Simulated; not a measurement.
# Si23BHO48 defect cell: relaxing the atoms and phonons, part 2 of 2

Aim: for Si23BHO48 defect cell, 2 runs in a chain (relaxing the atoms and phonons).

DFT r2SCAN, scalar-relativistic, plane waves, PAW.

### Step 3. Phonons

It takes the final geometry of step 2.

input.yaml

```yaml
crystal:
  lattice:
    - [9.8316, 0.0, 0.0]
    - [-4.9158, 8.51441536, 0.0]
    - [0.0, 0.0, 10.8182]
  atoms:
    - { symbol: H, position: [0.4787149475, 0.0510809532, 0.2441032806] }
    - { symbol: O, position: [0.4494313927, 0.1301641458, 0.2312257817] }
    - { symbol: B, position: [0.2079289575, -0.0387193166, 0.1441073769] }
    - { symbol: Si, position: [0.5064921234, 0.2666186799, 0.3365611513] }
    - { symbol: O, position: [0.2646162377, 0.8633721776, 0.1089563407] }
    - { symbol: O, position: [0.7086400512, 0.0726948225, 0.0565632747] }
    - { symbol: O, position: [0.7945736227, 0.3653533526, 0.1085544267] }
    - { symbol: O, position: [0.5800897622, 0.2108292372, 0.9366389479] }
    - { symbol: O, position: [0.6352521116, 0.4306318167, 0.2752608833] }
    - { symbol: Si, position: [0.7396170793, 0.237130981, -0.0013322348] }
    - { symbol: O, position: [0.5761165115, 0.214308009, 0.4508311729] }
    - { symbol: O, position: [0.6283645483, 0.9304133603, 0.2697473309] }
    - { symbol: O, position: [0.2070983628, 0.0657189986, 0.0611725338] }
    - { symbol: Si, position: [0.7649979226, 0.4996416327, 0.1662316903] }
    - { symbol: Si, position: [0.7654585472, 0.0001352582, 0.1652648204] }
    - { symbol: O, position: [0.1272253401, 0.9328411769, 0.2540363969] }
    - { symbol: O, position: [0.3635695596, 0.2874308684, 0.3859882092] }
    - { symbol: O, position: [0.3707522445, 0.7974186444, 0.3940168819] }
    - { symbol: O, position: [0.8653129047, 0.2950186027, 0.393182416] }
    - { symbol: Si, position: [0.2353864997, 0.2284134174, 0.0042741511] }
    - { symbol: O, position: [0.2910033193, 0.362374656, 0.1098469877] }
    - { symbol: O, position: [0.704823605, 0.5698341535, 0.0575171451] }
    - { symbol: Si, position: [0.7392562969, 0.2377385405, 0.5047440358] }
    - { symbol: Si, position: [0.5009417273, 0.7654629697, 0.3323171023] }
    - { symbol: Si, position: [0.5030196946, 0.2690575824, 0.8331414656] }
    - { symbol: Si, position: [0.2301399431, 0.7367000368, 0.0008145399] }
    - { symbol: O, position: [0.3684118336, 0.2923276118, 0.8973453763] }
    - { symbol: O, position: [0.9258739686, 0.1336746282, 0.2268944703] }
    - { symbol: O, position: [0.3706196668, 0.8028487426, 0.8996892375] }
    - { symbol: O, position: [0.8740282015, 0.2965667856, 0.8938637536] }
    - { symbol: O, position: [0.9273390447, 0.6351355556, 0.2238143871] }
    - { symbol: Si, position: [-0.0004644518, 0.2669352277, 0.3331093954] }
    - { symbol: O, position: [0.427371398, 0.6330725788, 0.2260664091] }
    - { symbol: O, position: [0.7109474284, 0.0735776671, 0.5602769415] }
    - { symbol: O, position: [0.790648381, 0.8625735416, 0.1093448463] }
    - { symbol: Si, position: [0.2373038741, 0.2382388225, 0.4969064628] }
    - { symbol: Si, position: [0.0039399554, 0.7740073719, 0.3253736873] }
    - { symbol: Si, position: [0.2362561678, 0.7402302441, 0.4989750463] }
    - { symbol: O, position: [0.2069482462, 0.0772905012, 0.5606248559] }
    - { symbol: O, position: [0.2096720105, 0.5761789997, 0.0589901114] }
    - { symbol: O, position: [0.4299149414, 0.1386424142, 0.7249829922] }
    - { symbol: O, position: [0.0687492392, 0.6985324411, 0.9330775067] }
    - { symbol: O, position: [0.6338594683, 0.4327872923, 0.7716795293] }
    - { symbol: O, position: [0.080701095, 0.7210709883, 0.4338944281] }
    - { symbol: Si, position: [0.4994060704, 0.7695642176, 0.8354578043] }
    - { symbol: O, position: [0.2944006027, 0.8700836829, 0.6075974677] }
    - { symbol: Si, position: [0.2647562841, 0.4994105242, 0.1658507993] }
    - { symbol: O, position: [0.5712859939, 0.7057578483, 0.9400547361] }
    - { symbol: O, position: [0.6364098316, 0.9306391261, 0.7760977275] }
    - { symbol: O, position: [0.8003161561, 0.3685446306, 0.6126865672] }
    - { symbol: O, position: [0.5774169558, 0.7095527692, 0.4378714167] }
    - { symbol: O, position: [0.0745345875, 0.20194091, 0.9419021804] }
    - { symbol: O, position: [0.1322221058, 0.4292796805, 0.2728113742] }
    - { symbol: O, position: [0.1364736883, 0.9322449637, 0.7759279712] }
    - { symbol: O, position: [0.0733597902, 0.2099278446, 0.4407471787] }
    - { symbol: Si, position: [0.7331453079, 0.7331227364, -0.0002330999] }
    - { symbol: O, position: [0.7094229939, 0.5710484132, 0.5520867931] }
    - { symbol: Si, position: [0.2666423421, 0.0045062366, 0.6672863022] }
    - { symbol: Si, position: [0.0048410115, 0.263397357, 0.8341537671] }
    - { symbol: Si, position: [-3.30395e-05, 0.7679326212, 0.8311174527] }
    - { symbol: O, position: [0.8714368868, 0.8018108804, 0.390017616] }
    - { symbol: O, position: [0.301996087, 0.3765509765, 0.5996171921] }
    - { symbol: Si, position: [0.7662743089, 0.5026935109, 0.6645096255] }
    - { symbol: Si, position: [0.7393740022, 0.7365840274, 0.4972953168] }
    - { symbol: Si, position: [0.7674480497, -0.001086724, 0.6681239934] }
    - { symbol: O, position: [0.20249698, 0.5757757822, 0.558954264] }
    - { symbol: O, position: [0.8671107046, 0.7956909615, 0.8940565637] }
    - { symbol: O, position: [0.9308336681, 0.1315800191, 0.7269515876] }
    - { symbol: O, position: [0.7928747645, 0.8626762552, 0.6087740679] }
    - { symbol: O, position: [0.9275189414, 0.6425498739, 0.719954034] }
    - { symbol: O, position: [0.4252833197, 0.6416672543, 0.7253679016] }
    - { symbol: O, position: [0.1383230372, 0.4242890911, 0.7726006987] }
    - { symbol: Si, position: [0.2665724461, 0.5039847575, 0.6638566242] }
scf:
  occupations: { method: fixed }
output:
  stress: false
  eigenvalues: true
kpoints:
  mp_grid: { grid: [1, 1, 1] }
hamiltonian:
  xc: r2scan
phonons:
  supercell: [1, 1, 1]
  displaced_sites: [0, 1]
  amplitude: 0.01
```

Command:

```sh
> dft run input.yaml --threads 8 --pin off --max-ram 16384MiB --backend cpu --events-out ev --progress --plain --runs-dir out
```

What it wrote:

```text
Warning: RAYON_NUM_THREADS=8 ignored (pool sized by the plan → 8); use --threads N
Engine: dft, x86_64-unknown-linux-gnu
Pseudopotentials: kind: paw
Pseudopotential: H, paw, valence charge 1, recommended cutoff 500 eV (meta_gga), H.paw
Pseudopotential: O, paw, valence charge 6, recommended cutoff 500 eV (meta_gga), O.paw
Pseudopotential: B, paw, valence charge 3, recommended cutoff 500 eV (meta_gga), B.paw
Pseudopotential: Si, paw, valence charge 4, recommended cutoff 500 eV (meta_gga), Si.paw
Functional definition: r2SCAN
  parameter k0 = 0.174
  parameter k1 = 0.065
  parameter a1 = 4.9479
  exchange = r2scan_x(k0 = k0, k1 = k1, a1 = a1)
  correlation = r2scan_c
Crystal: 73 atoms, lattice volume = 905.595 Å³
Basis set: ecut = 500 eV, 22965 PW (Γ), exchange–correlation on 360×360×400 points (125 copies of the dense FFT grid, shifted against one another)
Bands: 265, of which v1, the nominal top of the filled ones, is band 192 counted from 1 (191 counted from 0)
Symmetry: 1 space group operations
k-points: 1
Non-local potential: H, projectors of the file, l = 0: 2, l = 1: 1
Non-local potential: O, projectors of the file, l = 0: 2, l = 1: 2, l = 2: 1
Non-local potential: B, projectors of the file, l = 0: 2, l = 1: 2, l = 2: 1
Non-local potential: Si, projectors of the file, l = 0: 2, l = 1: 2, l = 2: 2
PAW form: soft (Blöchl's): semilocal exchange-correlation on the pseudo side does not see the compensation charge
PAW frozen core: O, regenerated for the run's functional (the file was generated under x = pbe(κ = 0.804, μ = 0.2195149727645171), c = pbe(β = 0.06672455060314922))
PAW frozen core: B, regenerated for the run's functional (the file was generated under x = pbe(κ = 0.804, μ = 0.2195149727645171), c = pbe(β = 0.06672455060314922))
PAW frozen core: Si, regenerated for the run's functional (the file was generated under x = pbe(κ = 0.804, μ = 0.2195149727645171), c = pbe(β = 0.06672455060314922))
PAW one-centre angular grid: H, 302 points (default); XC on 160 Gauss nodes
PAW one-centre angular grid: O, 302 points (default); XC on 160 Gauss nodes
PAW one-centre angular grid: B, 302 points (default); XC on 160 Gauss nodes
PAW one-centre angular grid: Si, 302 points (default); XC on 160 Gauss nodes
Initial density: superposition of atomic densities (neutral atoms: chi_scale 0, normalization atom), corrected by the library's trained network
Initial wavefunctions: pseudopotential atomic-orbital guess
Functional: x = r2scan, c = r2scan; τ floored in thin density (d = 2e-4 eV/Å³)
SCF iter   1: F=—  HF=-42251.932000 eV  |F-HF|=—  |Δ(HF+E_count)|=         —  Δρ=7.07e-3  dr2=4.50e-1  dr2_τ=6.42e0  ethr=1.77e-3  ⟨swp⟩=5.0  Hψ=1069  notcnv=0  defer=70
preconditioner: auto → Resta (q_TF=auto, 2.365 Å⁻¹)  ε∞=2.8  [insulator: Δε(μ)=6.442 eV  Ē_g=18.213 eV  n_scr=212 (ndim 8)  ℏωp=24.2 eV  f_vac=0.111  ε∞_Penn≈2.8]
SCF iter   2: F=—  HF=-42253.923635 eV  |F-HF|=—  |Δ(HF+E_count)|=    1.99e0  Δρ=4.73e-3  dr2=1.44e-1  dr2_τ=9.50e-3  ethr=1.17e-4  ⟨swp⟩=3.0  Hψ=505  notcnv=0  defer=71
SCF iter   3: F=—  HF=-42253.899500 eV  |F-HF|=—  |Δ(HF+E_count)|=   2.41e-2  Δρ=6.06e-4  dr2=2.03e-3  dr2_τ=1.31e-3  ethr=3.74e-5  ⟨swp⟩=2.0  Hψ=345  notcnv=0  defer=71
SCF iter   4: F=—  HF=-42253.900090 eV  |F-HF|=—  |Δ(HF+E_count)|=   5.90e-4  Δρ=2.51e-4  dr2=3.26e-4  dr2_τ=4.14e-5  ethr=5.29e-7  ⟨swp⟩=2.0  Hψ=393  notcnv=0  defer=71
SCF iter   5: F=—  HF=-42253.900123 eV  |F-HF|=—  |Δ(HF+E_count)|=   3.27e-5  Δρ=1.09e-4  dr2=7.69e-5  dr2_τ=1.18e-5  ethr=8.50e-8  ⟨swp⟩=2.0  Hψ=391  notcnv=0  defer=70
SCF iter   6: F=—  HF=-42253.900118 eV  |F-HF|=—  |Δ(HF+E_count)|=   4.41e-6  Δρ=3.67e-5  dr2=1.23e-5  dr2_τ=4.13e-7  ethr=2.00e-8  ⟨swp⟩=2.0  Hψ=368  notcnv=0  defer=70
SCF iter   7: F=—  HF=-42253.901192 eV  |F-HF|=—  |Δ(HF+E_count)|=   1.07e-3  Δρ=9.00e-6  dr2=6.37e-7  dr2_τ=6.59e-8  ethr=3.21e-9  ⟨swp⟩=2.0  Hψ=440  notcnv=0  defer=69
SCF iter   8: F=—  HF=-42253.901192 eV  |F-HF|=—  |Δ(HF+E_count)|=   1.60e-7  Δρ=3.53e-6  dr2=8.15e-8  dr2_τ=1.02e-8  ethr=1.66e-10  ⟨swp⟩=2.0  Hψ=391  notcnv=0  defer=69
SCF iter   9: F=—  HF=-42253.901192 eV  |F-HF|=—  |Δ(HF+E_count)|=   1.00e-8  Δρ=9.14e-7  dr2=5.49e-9  dr2_τ=8.58e-10  ethr=2.12e-11  ⟨swp⟩=2.0  Hψ=390  notcnv=0  defer=69
SCF iter  10: F=-42253.901192 eV  HF=-42253.901192 eV  |F-HF|=1.67e-10  |Δ(HF+E_count)|=   1.59e-9  Δρ=1.72e-7  dr2=2.70e-10  dr2_τ=2.69e-11  ethr=1.00e-12  ⟨swp⟩=18.0  Hψ=2090  notcnv=0
SCF 1 converged in 10 iterations: F = -42253.901192 eV  dr2 = 2.70e-10
[... 6 lines left out ...]
SCF 2 converged in 2 iterations: F = -42253.901192 eV  dr2 = 9.10e-11
[... 10 lines left out ...]
SCF 3 converged in 8 iterations: F = -42253.899750 eV  dr2 = 5.34e-11
[... 8 lines left out ...]
SCF 4 converged in 6 iterations: F = -42253.899754 eV  dr2 = 8.46e-12
[... 10 lines left out ...]
SCF 5 converged in 8 iterations: F = -42253.898965 eV  dr2 = 4.08e-11
[... 8 lines left out ...]
SCF 6 converged in 6 iterations: F = -42253.899074 eV  dr2 = 7.31e-12
[... 10 lines left out ...]
SCF 7 converged in 8 iterations: F = -42253.900225 eV  dr2 = 4.80e-11
[... 6 lines left out ...]
SCF 8 converged in 5 iterations: F = -42253.900271 eV  dr2 = 8.66e-11
[... 10 lines left out ...]
SCF 9 converged in 8 iterations: F = -42253.899949 eV  dr2 = 3.23e-11
[... 7 lines left out ...]
SCF 10 converged in 5 iterations: F = -42253.900001 eV  dr2 = 3.46e-11
[... 10 lines left out ...]
SCF 11 converged in 8 iterations: F = -42253.899946 eV  dr2 = 2.90e-11
[... 7 lines left out ...]
SCF 12 converged in 5 iterations: F = -42253.899857 eV  dr2 = 3.19e-11
[... 9 lines left out ...]
SCF 13 converged in 7 iterations: F = -42253.901077 eV  dr2 = 5.77e-11
[... 7 lines left out ...]
SCF 14 converged in 5 iterations: F = -42253.901026 eV  dr2 = 2.09e-11
SCF converged after 2 iterations
Free energy (F): -42253.901192 eV
Harris-Foulkes:  -42253.901192 eV  (|F-HF|=8.00e-11)
Internal energy: -42253.901192 eV  (E = F + TS)
E sigma→0 (E₀):  -42253.901192 eV
Fermi energy:    2.173685 eV
--- Per-component energies (eV) ---
  E_band       = -1957.582575
  E_kinetic    = 9736.141746
  E_local      = -23667.411945  (includes V_loc(G=0)·N_el)
  E_nonlocal   = 2822.458281
  E_hartree    = 8508.681891
  E_xc         = -4788.865837
  E_vxc        = -6356.662404  (∫ρ·V_xc dr)
  E_paw        = -19765.737030  (= ΣΔE_a)
  E_vpaw       = -1909.109356  (= ΣTr[D̂ρ^β])
  E_aug_tail   = 0.050328  (compensation charges beyond the density's cutoff)
  E_vtau       = 399.586738  (kinetic-family band-sum trace: ∫τ·v_τ [+ j·A + Jᵃ·Aᵃ] dr)
  E_ewald      = -15095.909062
  E_core_change = -3.309565  (= ΣΔE_core)
  E_smearing   = -0.000000  (= −TS)
  E_closure    = -0.000000  (closes the sum)
  Σ components = -42253.901192   (vs F -42253.901192, Δ=0.00e0)
--- Forces (eV/Å), atoms counted from 1 ---
  atom   1  H     -0.00367815     0.00556962     0.00283524
  atom   2  O      0.00084317    -0.00569417    -0.00203777
  atom   3  B     -0.00201137    -0.00094556    -0.00057918
  atom   4  Si     0.00212224    -0.00379735    -0.00054825
  atom   5  O      0.00499059    -0.00425945    -0.00019062
  atom   6  O     -0.00002733    -0.00050266     0.00153482
  atom   7  O      0.00007269     0.00138357     0.00132238
  atom   8  O      0.00007382    -0.00008694     0.00096069
  atom   9  O      0.00076074     0.00186517    -0.00135915
  atom  10  Si     0.00021994     0.00056418    -0.00318306
  atom  11  O      0.00038271    -0.00071778    -0.00017777
  atom  12  O     -0.00037632     0.00040258    -0.00096904
  atom  13  O      0.00166452     0.00284553    -0.00196317
  atom  14  Si    -0.00089200    -0.00269200    -0.00195031
  atom  15  Si    -0.00208280    -0.00035483    -0.00128362
  atom  16  O     -0.00172033     0.00164545     0.00197637
  atom  17  O     -0.00187855    -0.00019023     0.00074491
  atom  18  O     -0.00005465     0.00161147    -0.00093913
  atom  19  O      0.00028201    -0.00054223    -0.00208978
  atom  20  Si     0.00132111    -0.00250225    -0.00102113
  atom  21  O     -0.00023138     0.00168919     0.00213970
  atom  22  O     -0.00033234     0.00016994     0.00017182
  atom  23  Si    -0.00090031     0.00113449     0.00192570
  atom  24  Si     0.00010457    -0.00204698    -0.00031390
  atom  25  Si    -0.00172392    -0.00128289     0.00230591
  atom  26  Si     0.00078676     0.00108026    -0.00157745
  atom  27  O      0.00071886     0.00026695    -0.00010647
  atom  28  O      0.00052930    -0.00004473    -0.00018951
  atom  29  O      0.00046993    -0.00053840     0.00048020
  atom  30  O      0.00049503     0.00047566     0.00070083
  atom  31  O      0.00155486     0.00303575     0.00037233
  atom  32  Si    -0.00065035     0.00185486     0.00129866
  atom  33  O     -0.00089138     0.00109422    -0.00026907
  atom  34  O      0.00088895    -0.00080967     0.00010045
  atom  35  O      0.00055247     0.00019216     0.00074445
  atom  36  Si     0.00082070     0.00303644     0.00208033
  atom  37  Si    -0.00090125    -0.00270248     0.00268664
  atom  38  Si     0.00241900    -0.00012296     0.00278524
  atom  39  O     -0.00041179    -0.00042944    -0.00205451
  atom  40  O      0.00020235    -0.00116505     0.00029177
  atom  41  O     -0.00011489    -0.00029104    -0.00053616
  atom  42  O      0.00055662     0.00036334     0.00190145
  atom  43  O     -0.00076632     0.00013071     0.00038381
  atom  44  O     -0.00127353     0.00084510    -0.00193122
  atom  45  Si    -0.00112780     0.00056232    -0.00056530
  atom  46  O     -0.00024975    -0.00063679    -0.00156838
  atom  47  Si     0.00118005    -0.00048747    -0.00137757
  atom  48  O      0.00077263     0.00005453     0.00135827
  atom  49  O      0.00041372     0.00025997     0.00016518
  atom  50  O      0.00017170     0.00015990     0.00014585
  atom  51  O      0.00104536    -0.00000124     0.00001548
  atom  52  O     -0.00330028     0.00144950    -0.00085127
  atom  53  O     -0.00062168    -0.00029963     0.00066585
  atom  54  O      0.00005370    -0.00013158    -0.00134758
  atom  55  O     -0.00038354    -0.00126553    -0.00152102
  atom  56  Si    -0.00045326    -0.00009429    -0.00113878
  atom  57  O      0.00041676     0.00078619    -0.00054621
  atom  58  Si     0.00111117    -0.00002917     0.00158366
  atom  59  Si    -0.00032302     0.00019010    -0.00088642
  atom  60  Si     0.00139563     0.00039817    -0.00072157
  atom  61  O      0.00113852     0.00038520    -0.00073383
  atom  62  O     -0.00023862    -0.00018489    -0.00055551
  atom  63  Si     0.00040136    -0.00036643    -0.00108265
  atom  64  Si    -0.00182849    -0.00249912     0.00150325
  atom  65  Si     0.00006466     0.00046188     0.00061705
  atom  66  O     -0.00121380     0.00108173    -0.00101045
  atom  67  O     -0.00146874     0.00034645     0.00075503
  atom  68  O     -0.00031589     0.00031052     0.00054191
  atom  69  O      0.00053233    -0.00014796    -0.00027895
  atom  70  O      0.00011428     0.00062791     0.00079518
  atom  71  O     -0.00013839     0.00028701     0.00031904
  atom  72  O      0.00049805    -0.00031477    -0.00016712
  atom  73  Si     0.00042505    -0.00043957     0.00140116
  max |Σ_I F_I| component: 1.43e-5 eV/Å
--- Band table (eV) ---
[... 1 line left out ...]
--- Phonons: 12 displaced members + reference (amplitude 0.01 Å, Σ member SCF iterations 79) ---
  symmetry images taken by strict's conditions (phonons.symmetry_images: auto; settled by no image being taken that strict refuses)
  force constants formed among 2 of 73 sites (H 0, O 1); the other 71 at rest. The modes move the named sites alone.
  the frequencies, the zero-point energy and the sums are of the block with the acoustic sum rule laid on its rows. Row sums over every site: 2.8e-4 eV/Å² at the most
  transpose residual: 2.6e-3 eV/Å²
  largest component of a force at the reference: 5.7e-3 eV/Å on a named site, 5.0e-3 eV/Å on a site at rest
  frequencies among the named sites at Γ of the cell (cm⁻¹): 245.82 261.11 416.15 733.00 919.13 3763.21
  unstable modes among the named sites: 0
  frequencies as built, with no sum rule (cm⁻¹): 245.82 261.12 416.17 733.00 919.14 3763.21
  zero-point energy: 0.392931 eV/cell   skipped modes (ω ≤ 0): 0
  not written: the harmonic force-constant file, the file of eigenvectors (these modes' are written with the force constants), the density of states and the dispersion, which are of every site
```

Wall time 2.4 min (8 threads of Intel Xeon Platinum 8375C at 2.90GHz (Ice Lake), shared host); peak memory 4 GiB.

### Step 4. The runs side by side

This closing draws on all 2 parts.

| step | energy (eV) | gap on the mesh (eV) | time |
| --- | --- | --- | --- |
| 2 | -42253.901 | 6.41 | 2.1 min |

| quantity | value |
| --- | --- |
| local modes (step 3) | 246, 261, 416, 733, 919, 3763 cm⁻¹ |

What this shows: The modes of step 3 move 2 of the 73 atoms alone, the rest held, so they are local, harmonic estimates and the soft ones are least sound.

The gaps are Kohn-Sham values of a semilocal functional, not quasiparticle or optical gaps. Such gaps usually fall short of the measured ones.
